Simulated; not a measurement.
# Monolayer Nb2CCl2 (M2XT2-fcc type, a generated structure): relaxation and tunnelling images, part 2 of 3

Aim: relax monolayer Nb2CCl2 (M2XT2-fcc type, a generated structure), then simulate its STM images at several biases.

DFT PBE+D3(BJ), scalar-relativistic, plane waves, PAW. Earlier steps stand in the parts before.

## Step 4: Relaxing the atoms

input.yaml reads:

```yaml
crystal:
  lattice:
    - [3.2891667595, 0.0, 0.0]
    - [-1.6445833798, 2.848501971, 0.0]
    - [0.0, 0.0, 23.7680636097]
  atoms:
    - { symbol: Nb, position: [0.3333333333, 0.6666666667, 0.5456341638] }
    - { symbol: Nb, position: [0.6666666667, 0.3333333333, 0.4543658305] }
    - { symbol: C, position: [0.0, 0.0, 0.4999999983] }
    - { symbol: Cl, position: [0.6666666667, 0.3333333333, 0.6213406297] }
    - { symbol: Cl, position: [0.3333333333, 0.6666666667, 0.3786593703] }
basis:
  ecutwfc: 420.0
  fft_grid_basis: typed
kpoints:
  mp_grid: { grid: [9, 9, 1] }
hamiltonian:
  xc: pbe
  dispersion: d3bj
  pseudopotentials: { kind: paw }
scf:
  occupations: { method: gaussian, width: 0.05 }
output:
  forces: true
  eigenvalues: true
efield:
  axis: 3
  dipole_correction: true
  ramp_width: 0.04
relax:
  adjacent_minimum: "off"
  f_tol: 0.04
  max_steps: 40
```

Launch:

```bash
dft run input.yaml --threads 1 --pin off --max-ram 2211MiB --backend cpu --events-out ev --progress --plain --runs-dir out
```

What it wrote:

```text
Warning: RAYON_NUM_THREADS=1 ignored (pool sized by the plan → 1); use --threads N
Engine: dft, aarch64-unknown-linux-gnu
Pseudopotentials: kind: paw
Pseudopotential: Nb, paw, valence charge 13, recommended cutoff 420 eV (normal), Nb.paw
Pseudopotential: C, paw, valence charge 4, recommended cutoff 420 eV (normal), C.paw
Pseudopotential: Cl, paw, valence charge 7, recommended cutoff 420 eV (normal), Cl.paw
Functional definition: PBE
  parameter kappa = 0.804
  parameter beta = 0.06672455060314922
  exchange = pbe_x(kappa = kappa, mu = beta*pi^2/3)
  correlation = pbe_c(beta = beta)
Crystal: 5 atoms, lattice volume = 222.688 Å³
Basis set: ecut = 420 eV, 4411 PW (Γ), exchange–correlation on 48×48×320 points (8 copies of the dense FFT grid, shifted against one another)
Bands: 27, of which v1, the nominal top of the filled ones, is band 22 counted from 1 (21 counted from 0)
Symmetry: 6 space group operations
k-points: 12 of 81 (time reversal used)
Non-local potential: Nb, projectors of the file, l = 0: 3, l = 1: 2, l = 2: 2, l = 3: 1
Non-local potential: C, projectors of the file, l = 0: 2, l = 1: 2, l = 2: 1
Non-local potential: Cl, projectors of the file, l = 0: 2, l = 1: 2, l = 2: 2
PAW form: soft (Blöchl's): semilocal exchange-correlation on the pseudo side does not see the compensation charge
PAW one-centre angular grid: Nb, 590 points (default); XC on 64 Gauss nodes
PAW one-centre angular grid: C, 110 points (default); XC on 64 Gauss nodes
PAW one-centre angular grid: Cl, 110 points (default); XC on 64 Gauss nodes
Initial density: superposition of atomic densities (neutral atoms: chi_scale 0, normalization atom), corrected by the library's trained network
Initial wavefunctions: pseudopotential atomic-orbital guess
Functional: x = pbe(κ = 0.804, μ = 0.2195149727645171), c = pbe(β = 0.06672455060314922)
SCF iter   1: F=—  HF=-11521.294883 eV  |F-HF|=—  |Δ(HF+E_count)|=         —  Δρ=4.66e-3  dr2=3.16e-1  ethr=1.77e-3  p=-0.000 e·Å  D=-2.17e-8 V/Å  ΔV_dip=0.00 eV  dr2_dipole=2.61e-9  V_vac-E_F(+/−)=5.43/5.43 eV  ⟨swp⟩=9.5  Hψ=1883  notcnv=0
efield: sawtooth ramp at fractional position 0.9800 (placed from the atoms, in the widest stretch of the axis that holds none; the zero of the levels goes with the place), width 0.0400; the density the first Hamiltonian is built on has a dipole p = -0.000 e·Å; the dipole correction subtracts the counter field D = -2.17e-8 V/Å, which shifts the + side's vacuum level by +0.00 eV against the − side's; the planar-averaged density in the ramp window peaks in size at 8.4e-6 e/Å³
preconditioner: auto → LDOS  [metal: Δε(μ)=0.172 eV  Ē_g=8.425 eV  σ=0.050 eV  W_gap=0.50  n_scr=14 (ndim 8)  ℏωp=13.2 eV  f_vac=0.625  D(μ)=1.67/eV (n_scr^D=8)  β→1.0]
SCF iter   2: F=—  HF=-11521.266147 eV  |F-HF|=—  |Δ(HF+E_count)|=   2.87e-2  Δρ=4.27e-3  dr2=1.08e-1  ethr=7.18e-4  p=0.000 e·Å  D=1.15e-5 V/Å  ΔV_dip=-0.00 eV  dr2_dipole=1.98e-9  V_vac-E_F(+/−)=3.97/3.97 eV  ⟨swp⟩=3.0  Hψ=626  notcnv=0  defer=7
SCF iter   3: F=—  HF=-11521.246605 eV  |F-HF|=—  |Δ(HF+E_count)|=   1.95e-2  Δρ=1.55e-3  dr2=1.01e-2  ethr=2.46e-4  p=-0.000 e·Å  D=-5.74e-6 V/Å  ΔV_dip=0.00 eV  dr2_dipole=1.03e-8  V_vac-E_F(+/−)=4.32/4.32 eV  ⟨swp⟩=2.0  Hψ=514  notcnv=0  defer=7
SCF iter   4: F=—  HF=-11521.244546 eV  |F-HF|=—  |Δ(HF+E_count)|=   2.06e-3  Δρ=3.27e-4  dr2=2.98e-4  ethr=2.30e-5  p=-0.000 e·Å  D=-3.18e-6 V/Å  ΔV_dip=0.00 eV  dr2_dipole=9.41e-10  V_vac-E_F(+/−)=4.22/4.22 eV  ⟨swp⟩=2.3  Hψ=550  notcnv=0  defer=7
SCF iter   5: F=—  HF=-11521.244522 eV  |F-HF|=—  |Δ(HF+E_count)|=   2.31e-5  Δρ=1.12e-4  dr2=3.41e-5  ethr=6.78e-7  p=-0.000 e·Å  D=-9.09e-7 V/Å  ΔV_dip=0.00 eV  dr2_dipole=4.06e-14  V_vac-E_F(+/−)=4.20/4.20 eV  ⟨swp⟩=2.8  Hψ=526  notcnv=0  defer=7
SCF iter   6: F=-11521.244528 eV  HF=-11521.244525 eV  |F-HF|=2.81e-6  |Δ(HF+E_count)|=   2.72e-6  Δρ=2.96e-5  dr2=1.30e-6  ethr=7.75e-8  p=-0.000 e·Å  D=-3.76e-7 V/Å  ΔV_dip=0.00 eV  dr2_dipole=3.59e-15  V_vac-E_F(+/−)=4.20/4.20 eV  ⟨swp⟩=10.8  Hψ=1633  notcnv=0
SCF 1 converged in 6 iterations: F = -11521.244528 eV  dr2 = 1.30e-6
relax step   1: F+E_penalty+E_count = -11521.24452798 eV  Δ(F+E_penalty+E_count) = +0.000e0 eV  max|allowed force component| = 1.219e-1 eV/Å  Δτ_max = 0.0000 Å  (6 SCF iters, dr2 threshold 4.00e-5 eV, accepted)
Initial density: handed on by an earlier stage of this run
Initial wavefunctions: those handed on with the density
iter 1 solved again at ethr=1.74e-6 eV; its pass at ethr=3.10e-3 eV (dr2=7.65e-4 eV) is discarded
SCF iter   1: F=—  HF=-11521.244199 eV  |F-HF|=—  |Δ(HF+E_count)|=         —  Δρ=6.86e-4  dr2=7.18e-4  ethr=1.74e-6  p=-0.000 e·Å  D=-3.76e-7 V/Å  ΔV_dip=0.00 eV  dr2_dipole=8.85e-14  V_vac-E_F(+/−)=4.20/4.20 eV  ⟨swp⟩=2.3  Hψ=1086  notcnv=0  defer=6
efield: sawtooth ramp at fractional position 0.9800 (handed on by an earlier solve), width 0.0400; the density the first Hamiltonian is built on has a dipole p = -0.000 e·Å; the dipole correction subtracts the counter field D = -3.76e-7 V/Å, which shifts the + side's vacuum level by +0.00 eV against the − side's; the planar-averaged density in the ramp window peaks in size at 2.2e-7 e/Å³
preconditioner: auto → LDOS  [insulator: Δε(μ)=0.187 eV  Ē_g=8.597 eV  σ=0.050 eV  W_gap=0.50  n_scr=14 (ndim 8)  ℏωp=13.2 eV  f_vac=0.626  D(μ)=1.67/eV (n_scr^D=8)  ε∞_Penn≈3.3  β→1.0]
SCF iter   2: F=—  HF=-11521.244271 eV  |F-HF|=—  |Δ(HF+E_count)|=   7.24e-5  Δρ=5.14e-4  dr2=7.59e-4  ethr=1.63e-6  p=0.000 e·Å  D=1.05e-6 V/Å  ΔV_dip=-0.00 eV  dr2_dipole=6.85e-11  V_vac-E_F(+/−)=4.19/4.19 eV  ⟨swp⟩=2.1  Hψ=483  notcnv=0  defer=6
SCF iter   3: F=—  HF=-11521.244101 eV  |F-HF|=—  |Δ(HF+E_count)|=   1.70e-4  Δρ=1.25e-4  dr2=4.60e-5  ethr=1.63e-6  p=-0.000 e·Å  D=-1.48e-7 V/Å  ΔV_dip=0.00 eV  dr2_dipole=3.67e-13  V_vac-E_F(+/−)=4.19/4.19 eV  ⟨swp⟩=2.0  Hψ=458  notcnv=0  defer=6
SCF iter   4: F=—  HF=-11521.243985 eV  |F-HF|=—  |Δ(HF+E_count)|=   1.16e-4  Δρ=2.66e-5  dr2=1.48e-6  ethr=1.05e-7  p=0.000 e·Å  D=1.15e-7 V/Å  ΔV_dip=-0.00 eV  dr2_dipole=1.19e-14  V_vac-E_F(+/−)=4.19/4.19 eV  ⟨swp⟩=2.0  Hψ=468  notcnv=0  defer=6
SCF iter   5: F=—  HF=-11521.243986 eV  |F-HF|=—  |Δ(HF+E_count)|=   1.20e-6  Δρ=7.77e-6  dr2=1.01e-7  ethr=3.37e-9  p=0.000 e·Å  D=1.26e-7 V/Å  ΔV_dip=-0.00 eV  dr2_dipole=2.54e-13  V_vac-E_F(+/−)=4.19/4.19 eV  ⟨swp⟩=3.3  Hψ=658  notcnv=0  defer=6
SCF iter   6: F=-11521.243987 eV  HF=-11521.243987 eV  |F-HF|=5.73e-8  |Δ(HF+E_count)|=   3.74e-7  Δρ=2.53e-6  dr2=1.67e-8  ethr=2.27e-10  p=0.000 e·Å  D=9.85e-8 V/Å  ΔV_dip=-0.00 eV  dr2_dipole=2.24e-13  V_vac-E_F(+/−)=4.19/4.19 eV  ⟨swp⟩=8.8  Hψ=1529  notcnv=0
SCF 2 converged in 6 iterations: F = -11521.243987 eV  dr2 = 1.67e-8
relax step   2: F+E_penalty+E_count = -11521.24398690 eV  Δ(F+E_penalty+E_count) = +5.411e-4 eV  max|allowed force component| = 1.796e-1 eV/Å  Δτ_max = 0.0091 Å  (6 SCF iters, rejected (line search))
SCF iter   1: F=—  HF=-11521.245103 eV  |F-HF|=—  |Δ(HF+E_count)|=         —  Δρ=4.25e-4  dr2=2.87e-4  ethr=6.68e-6  p=0.000 e·Å  D=9.85e-8 V/Å  ΔV_dip=-0.00 eV  dr2_dipole=2.16e-14  V_vac-E_F(+/−)=4.19/4.19 eV  ⟨swp⟩=2.1  Hψ=732  notcnv=0  defer=6
efield: sawtooth ramp at fractional position 0.9800 (handed on by an earlier solve), width 0.0400; the density the first Hamiltonian is built on has a dipole p = 0.000 e·Å; the dipole correction subtracts the counter field D = 9.85e-8 V/Å, which shifts the + side's vacuum level by -0.00 eV against the − side's; the planar-averaged density in the ramp window peaks in size at 1.5e-7 e/Å³
preconditioner: auto → LDOS  [metal: Δε(μ)=0.188 eV  Ē_g=8.577 eV  σ=0.050 eV  W_gap=0.50  n_scr=14 (ndim 8)  ℏωp=13.2 eV  f_vac=0.626  D(μ)=1.67/eV (n_scr^D=8)  β→1.0]
SCF iter   2: F=—  HF=-11521.245122 eV  |F-HF|=—  |Δ(HF+E_count)|=   1.91e-5  Δρ=3.20e-4  dr2=3.09e-4  ethr=6.52e-7  p=0.000 e·Å  D=1.79e-7 V/Å  ΔV_dip=-0.00 eV  dr2_dipole=2.62e-13  V_vac-E_F(+/−)=4.20/4.20 eV  ⟨swp⟩=3.3  Hψ=733  notcnv=0  defer=6
SCF iter   3: F=—  HF=-11521.245066 eV  |F-HF|=—  |Δ(HF+E_count)|=   5.54e-5  Δρ=1.07e-4  dr2=4.01e-5  ethr=6.52e-7  p=-0.000 e·Å  D=-8.62e-8 V/Å  ΔV_dip=0.00 eV  dr2_dipole=1.76e-12  V_vac-E_F(+/−)=4.20/4.20 eV  ⟨swp⟩=2.0  Hψ=461  notcnv=0  defer=6
SCF iter   4: F=—  HF=-11521.244937 eV  |F-HF|=—  |Δ(HF+E_count)|=   1.30e-4  Δρ=1.95e-5  dr2=9.85e-7  ethr=9.12e-8  p=0.000 e·Å  D=1.02e-7 V/Å  ΔV_dip=-0.00 eV  dr2_dipole=3.66e-13  V_vac-E_F(+/−)=4.20/4.20 eV  ⟨swp⟩=2.0  Hψ=461  notcnv=0  defer=6
SCF iter   5: F=-11521.244937 eV  HF=-11521.244937 eV  |F-HF|=9.35e-8  |Δ(HF+E_count)|=   3.77e-7  Δρ=4.58e-6  dr2=5.14e-8  ethr=2.27e-10  p=0.000 e·Å  D=2.02e-8 V/Å  ΔV_dip=-0.00 eV  dr2_dipole=1.18e-13  V_vac-E_F(+/−)=4.20/4.20 eV  ⟨swp⟩=7.1  Hψ=1883  notcnv=0
SCF 3 converged in 5 iterations: F = -11521.244937 eV  dr2 = 5.14e-8
relax step   3: F+E_penalty+E_count = -11521.24493714 eV  Δ(F+E_penalty+E_count) = -4.092e-4 eV  max|allowed force component| = 1.040e-3 eV/Å  Δτ_max = 0.0036 Å  (5 SCF iters, accepted)
SCF converged after 5 iterations
Free energy (F): -11521.244937 eV
Harris-Foulkes:  -11521.244937 eV  (|F-HF|=9.35e-8)
Internal energy: -11521.242848 eV  (E = F + TS)
E sigma→0 (E₀):  -11521.243892 eV
Entropy (-TS):   -0.002090 eV (-0.418 meV/atom)
Fermi energy:    2.014995 eV
Dipole field:    D = 0.000000 V/Å  (p = 0.000001 e·Å, saw-weighted, corrected)
Work function:   Φ+ = 4.1971 eV   Φ− = 4.1971 eV
Levels:          The Fermi level and band energies are counted from a zero that moves with the ramp; work functions are not
--- Per-component energies (eV) ---
  E_band       = -710.954902
  E_kinetic    = 1204.316558
  E_local      = -41008.897348  (includes V_loc(G=0)·N_el)
  E_nonlocal   = 321.855088
  E_hartree    = 19859.248084
  E_xc         = -615.771848
  E_vxc        = -732.885081  (∫ρ·V_xc dr)
  E_paw        = -7563.562070  (= ΣΔE_a)
  E_vpaw       = -213.838854  (= ΣTr[D̂ρ^β])
  E_aug_tail   = 0.000196  (compensation charges beyond the density's cutoff)
  E_efield     = 0.000000  (sawtooth field / dipole correction)
  E_vefield    = 0.000000  (∫n·V_field dr)
  E_ewald      = 16283.250676
  E_disp       = -1.682184  (pairwise vdW)
  E_smearing   = -0.002090  (= −TS)
  E_closure    = -0.000000  (closes the sum)
  Σ components = -11521.244937   (vs F -11521.244937, Δ=0.00e0)
--- Forces (eV/Å), atoms counted from 1 ---
  atom   1  Nb    -0.00000000     0.00000000     0.00099234
  atom   2  Nb    -0.00000000    -0.00000000    -0.00099397
  atom   3  C      0.00000000     0.00000000    -0.00000119
  atom   4  Cl    -0.00000000    -0.00000000    -0.00103773
  atom   5  Cl     0.00000000     0.00000000     0.00103964
  max |Σ_I F_I| component: 9.04e-7 eV/Å
--- Band table (eV; the first three rows and the last of 12) ---
  k-point 0: bands = ["-53.8701", "-53.7149", "-30.3808", "-29.7844", "-29.7844", "-29.6430", "-29.6302", "-29.6302", "-15.5636", "-15.4906", "-9.9910", "-5.4764", "-3.7491", "-3.5466", "-3.5466", "-2.5077", "-1.9243", "-1.9243", "-1.0958", "-1.0958", "0.3989", "0.3989", "1.6323", "3.0391", "3.0391", "3.5797", "3.5797"]
  k-point 1: bands = ["-53.8609", "-53.7139", "-30.3659", "-29.8744", "-29.8086", "-29.6715", "-29.6302", "-29.6155", "-15.4732", "-15.4151", "-9.9097", "-5.2434", "-4.2983", "-3.4332", "-2.9636", "-2.7174", "-2.2085", "-2.0119", "-1.8215", "-1.3511", "0.2166", "0.7040", "1.6852", "2.7474", "3.0797", "3.5661", "3.7914"]
  k-point 2: bands = ["-53.8362", "-53.7125", "-30.3365", "-30.0475", "-29.8640", "-29.7592", "-29.6358", "-29.6050", "-15.2421", "-15.2165", "-9.7306", "-4.8428", "-4.3907", "-3.6000", "-3.2491", "-3.2174", "-2.5221", "-2.2982", "-2.2625", "-1.6719", "-0.4290", "1.3694", "1.8296", "2.7214", "3.2469", "3.7377", "4.2459"]
  k-point 11: bands = ["-53.7429", "-53.7429", "-30.2398", "-30.2398", "-30.2315", "-29.8343", "-29.6838", "-29.6838", "-14.6689", "-14.6689", "-9.3702", "-4.5045", "-4.4320", "-4.3493", "-4.3493", "-3.6773", "-3.6773", "-2.7329", "-2.7329", "-2.0077", "1.2034", "1.5414", "1.5414", "3.7438", "3.9296", "3.9296", "6.2012"]
--- Relaxed structure (3 steps of the walk, 2 accepted, 0 SCFs on fresh bases) ---
  F+E_penalty+E_count = -11521.24493714 eV   max|allowed force component| = 1.040e-3 eV/Å
  atoms:
    - { symbol: Nb, position: [0.33333333333333326, 0.6666666666666664, 0.5454839032706629] }
    - { symbol: Nb, position: [0.6666666666666666, 0.3333333333333332, 0.4545160979401234] }
    - { symbol: C, position: [-2.538011832512495e-24, -2.0304094660146904e-24, 0.5000000015876637] }
    - { symbol: Cl, position: [0.6666666666666666, 0.3333333333333332, 0.6212556463343185] }
    - { symbol: Cl, position: [0.33333333333333326, 0.6666666666666664, 0.3787443434672314] }
```

Run time: 33 s. Hardware: 1 thread of Arm Neoverse N1, shared host; peak memory 0.41 GiB.

Step by step:

| step | E - E(step 1) (eV/cell) | largest force component (eV/Å) |
| --- | --- | --- |
| 1 | 0.0000 | 0.1219 |
| 2 | 0.0005 | 0.1796 |
| 3 | -0.0004 | 0.0010 |

Step 1 is the start. Step 2 was tried and not accepted.

Read from this run: work function 4.20 eV.

(Part 2 of 3 ends here.)
